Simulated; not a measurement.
# BeF2: the cost of one run

Computed with an electronic-structure code (DFT PBE, scalar-relativistic, plane waves, PAW, unless a step's input says otherwise).

A COD entry behind a cell of this session may itself be a prediction, so a difference from it is no test against experiment.

### 1 The starting structure

Symmetry: P3_121, No. 152, trigonal system. The conventional cell has a = 4.688 Å, b = 4.688 Å, c = 5.185 Å, α = 90.00°, β = 90.00°, γ = 120.00°. Be (site symmetry 2) has 4 F at 1.53 Å as nearest neighbours. F (site symmetry 1) is surrounded by 2 Be at 1.53 Å.

Structure file:

```cif
data_structure
_symmetry_space_group_name_H-M 'P 1'
_symmetry_Int_Tables_number 1
_cell_length_a 8.1199
_cell_length_b 8.1199
_cell_length_c 10.3700
_cell_angle_alpha 90.000
_cell_angle_beta 90.000
_cell_angle_gamma 120.000
_cell_volume 592.11
loop_
_atom_site_label
_atom_site_type_symbol
_atom_site_fract_x
_atom_site_fract_y
_atom_site_fract_z
_atom_site_occupancy
Be1 Be 0.15667 0.84333 0.16667 1
Be2 Be 0.15667 0.84333 0.66667 1
Be3 Be 0.49000 0.51000 0.16667 1
Be4 Be 0.49000 0.51000 0.66667 1
Be5 Be 0.82333 0.17667 0.16667 1
Be6 Be 0.82333 0.17667 0.66667 1
Be7 Be 0.15667 0.31333 0.33333 1
Be8 Be 0.15667 0.31333 0.83333 1
Be9 Be 0.49000 0.98000 0.33333 1
Be10 Be 0.49000 0.98000 0.83333 1
Be11 Be 0.82333 0.64667 0.33333 1
Be12 Be 0.82333 0.64667 0.83333 1
Be13 Be 0.35333 0.17667 0.00000 1
Be14 Be 0.35333 0.17667 0.50000 1
Be15 Be 0.68667 0.84333 0.00000 1
Be16 Be 0.68667 0.84333 0.50000 1
Be17 Be 0.02000 0.51000 0.00000 1
Be18 Be 0.02000 0.51000 0.50000 1
F1 F 0.22933 0.03967 0.10650 1
F2 F 0.22933 0.03967 0.60650 1
F3 F 0.56267 0.70633 0.10650 1
F4 F 0.56267 0.70633 0.60650 1
F5 F 0.89600 0.37300 0.10650 1
F6 F 0.89600 0.37300 0.60650 1
F7 F 0.29367 0.85633 0.27317 1
F8 F 0.29367 0.85633 0.77317 1
F9 F 0.62700 0.52300 0.27317 1
F10 F 0.62700 0.52300 0.77317 1
F11 F 0.96033 0.18967 0.27317 1
F12 F 0.96033 0.18967 0.77317 1
F13 F 0.47700 0.10400 0.43983 1
F14 F 0.47700 0.10400 0.93983 1
F15 F 0.81033 0.77067 0.43983 1
F16 F 0.81033 0.77067 0.93983 1
F17 F 0.14367 0.43733 0.43983 1
F18 F 0.14367 0.43733 0.93983 1
F19 F 0.22933 0.18967 0.39350 1
F20 F 0.22933 0.18967 0.89350 1
F21 F 0.56267 0.85633 0.39350 1
F22 F 0.56267 0.85633 0.89350 1
F23 F 0.89600 0.52300 0.39350 1
F24 F 0.89600 0.52300 0.89350 1
F25 F 0.29367 0.43733 0.22683 1
F26 F 0.29367 0.43733 0.72683 1
F27 F 0.62700 0.10400 0.22683 1
F28 F 0.62700 0.10400 0.72683 1
F29 F 0.96033 0.77067 0.22683 1
F30 F 0.96033 0.77067 0.72683 1
F31 F 0.47700 0.37300 0.06017 1
F32 F 0.47700 0.37300 0.56017 1
F33 F 0.81033 0.03967 0.06017 1
F34 F 0.81033 0.03967 0.56017 1
F35 F 0.14367 0.70633 0.06017 1
F36 F 0.14367 0.70633 0.56017 1
```

The runs take a perfect supercell of 54 atoms; the defect goes to fractional position (0.229, 0.040, 0.106).

### 2 The perfect supercell

input.yaml reads:

```yaml
crystal:
  lattice:
    - [7.032, 4.059927, 0.0]
    - [-7.032, 4.059927, 0.0]
    - [0.0, 0.0, 10.37]
  atoms:
    - { symbol: Be, position: [0.156667, 0.843333, 0.166667] }
    - { symbol: Be, position: [0.156667, 0.843333, 0.666667] }
    - { symbol: Be, position: [0.49, 0.51, 0.166667] }
    - { symbol: Be, position: [0.49, 0.51, 0.666667] }
    - { symbol: Be, position: [0.823333, 0.176667, 0.166667] }
    - { symbol: Be, position: [0.823333, 0.176667, 0.666667] }
    - { symbol: Be, position: [0.156667, 0.313333, 0.333333] }
    - { symbol: Be, position: [0.156667, 0.313333, 0.833333] }
    - { symbol: Be, position: [0.49, 0.98, 0.333333] }
    - { symbol: Be, position: [0.49, 0.98, 0.833333] }
    - { symbol: Be, position: [0.823333, 0.646667, 0.333333] }
    - { symbol: Be, position: [0.823333, 0.646667, 0.833333] }
    - { symbol: Be, position: [0.353333, 0.176667, 0.0] }
    - { symbol: Be, position: [0.353333, 0.176667, 0.5] }
    - { symbol: Be, position: [0.686667, 0.843333, 0.0] }
    - { symbol: Be, position: [0.686667, 0.843333, 0.5] }
    - { symbol: Be, position: [0.02, 0.51, 0.0] }
    - { symbol: Be, position: [0.02, 0.51, 0.5] }
    - { symbol: F, position: [0.229333, 0.039667, 0.1065] }
    - { symbol: F, position: [0.229333, 0.039667, 0.6065] }
    - { symbol: F, position: [0.562667, 0.706333, 0.1065] }
    - { symbol: F, position: [0.562667, 0.706333, 0.6065] }
    - { symbol: F, position: [0.896, 0.373, 0.1065] }
    - { symbol: F, position: [0.896, 0.373, 0.6065] }
    - { symbol: F, position: [0.293667, 0.856333, 0.273167] }
    - { symbol: F, position: [0.293667, 0.856333, 0.773167] }
    - { symbol: F, position: [0.627, 0.523, 0.273167] }
    - { symbol: F, position: [0.627, 0.523, 0.773167] }
    - { symbol: F, position: [0.960333, 0.189667, 0.273167] }
    - { symbol: F, position: [0.960333, 0.189667, 0.773167] }
    - { symbol: F, position: [0.477, 0.104, 0.439833] }
    - { symbol: F, position: [0.477, 0.104, 0.939833] }
    - { symbol: F, position: [0.810333, 0.770667, 0.439833] }
    - { symbol: F, position: [0.810333, 0.770667, 0.939833] }
    - { symbol: F, position: [0.143667, 0.437333, 0.439833] }
    - { symbol: F, position: [0.143667, 0.437333, 0.939833] }
    - { symbol: F, position: [0.229333, 0.189667, 0.3935] }
    - { symbol: F, position: [0.229333, 0.189667, 0.8935] }
    - { symbol: F, position: [0.562667, 0.856333, 0.3935] }
    - { symbol: F, position: [0.562667, 0.856333, 0.8935] }
    - { symbol: F, position: [0.896, 0.523, 0.3935] }
    - { symbol: F, position: [0.896, 0.523, 0.8935] }
    - { symbol: F, position: [0.293667, 0.437333, 0.226833] }
    - { symbol: F, position: [0.293667, 0.437333, 0.726833] }
    - { symbol: F, position: [0.627, 0.104, 0.226833] }
    - { symbol: F, position: [0.627, 0.104, 0.726833] }
    - { symbol: F, position: [0.960333, 0.770667, 0.226833] }
    - { symbol: F, position: [0.960333, 0.770667, 0.726833] }
    - { symbol: F, position: [0.477, 0.373, 0.060167] }
    - { symbol: F, position: [0.477, 0.373, 0.560167] }
    - { symbol: F, position: [0.810333, 0.039667, 0.060167] }
    - { symbol: F, position: [0.810333, 0.039667, 0.560167] }
    - { symbol: F, position: [0.143667, 0.706333, 0.060167] }
    - { symbol: F, position: [0.143667, 0.706333, 0.560167] }
basis:
  ecutwfc: 420
  fft_grid_basis: typed
kpoints:
  mp_grid: { grid: [3, 3, 1] }
hamiltonian:
  xc: pbe
scf:
  occupations: { method: gaussian, width: 0.05 }
output:
  forces: true
  stress: false
  eigenvalues: true
  bader: false
  write_density: true
  volumetric_format: npy
```

Run with:

```bash
> dft run input.yaml --threads 4 --pin off --max-ram 10240MiB --backend cpu --events-out ev --progress --plain --runs-dir out
```

Q: Estimate wall time and peak memory on 4 threads of Arm Neoverse V1, shared host.

About 13 s, with a peak of 1.6 GiB.
